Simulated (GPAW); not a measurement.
**MoSe in GPAW: convergence with plane-wave cutoff (eV)**

Input of the first run (plane-wave cutoff (eV) 200); the others differ in this setting and in those tied to it:

File run.py:

```python
from ase import Atoms
from ase.dft.bandgap import bandgap
from ase.io import write
from ase.units import GPa
from gpaw import GPAW, PW

atoms = Atoms(['Mo', 'Se'],
              cell=[[3.4706685925, 0.0, 0.0],
                    [-1.7353342963, 3.0056871692, 0.0],
                    [0.0, 0.0, 4.37279534]],
              scaled_positions=[[0.66666667, 0.33333333, 0.02544455],
                                [0.3333333367, 0.6666666633, 0.11843047]],
              pbc=True)

calc = GPAW(mode=PW(200),
            xc='PBE',
            kpts={'size': (7, 7, 5), 'gamma': True},
            occupations={'name': 'fermi-dirac', 'width': 0.05},
            nbands=20,
            convergence={'density': 1e-05, 'energy': 1e-05},
            maxiter=100,
            txt='gpaw.txt')
atoms.calc = calc
energy = atoms.get_potential_energy()
forces = atoms.get_forces()
stress = atoms.get_stress()
calc.write('gs.gpw')
write('result.traj', atoms)
print(f'Energy: {energy:.6f} eV')
print('Forces (eV/A):')
print(forces.round(4))
print('Stress (GPa):', (stress / GPa).round(3))
print('Fermi level:', round(calc.get_fermi_level(), 4), 'eV')
print(f'Gap: {bandgap(calc)[0]:.4f} eV, direct: {bandgap(calc, direct=True)[0]:.4f} eV')
```

Potentials or basis: GPAW PAW data sets (gpaw-data 1.2.1), pw.

Command:

```console
$ OMP_NUM_THREADS=1 python run.py
```

The cell was built by a generator and needn't be a form met in nature.

Hardware: 1 thread of Arm Neoverse V1, on a shared host.

Q: The values tried are 200, 250, 300, 350, 400, 500, 600, 800, 1000, loosest first. From which on does the energy stay within 1 meV/atom of the tightest run that finished?

A: From 800 on.

```tsv
plane-wave cutoff (eV)	energy less the tightest run, at zero smearing (meV/atom)	pressure (GPa)	largest force (eV/Å)	SCF cycles	CPU time (s)	peak memory (GiB)
200	583.45	63.25	6.216	11	6.1	0.12
250	323.16	63.29	6.198	11	7	0.13
300	142.58	64.90	6.184	11	8.7	0.13
350	54.96	66.60	6.175	11	9.1	0.13
400	20.17	67.61	6.168	11	14	0.14
500	4.63	68.18	6.165	11	16	0.15
600	2.00	68.24	6.164	11	15	0.16
800	0.38	68.25	6.163	11	30	0.18
1000	0.00	68.26	6.163	11	38	0.21
```

Against the tightest run, the pressure stays within 0.1 GPa from 500 on; the largest force stays within 0.005 eV/Å from 500 on. The tightest run that finished is the yardstick and may itself not be fully converged.

Caveat, for the tightest run too: the pressure on the cell as given is tens of GPa; this functional lacks dispersion, which binds the layers, so the pressure and a relaxed spacing across them are unreliable; forces of over 1 eV/Å show positions far from the minimum, so gaps and moduli don't describe the material at rest.
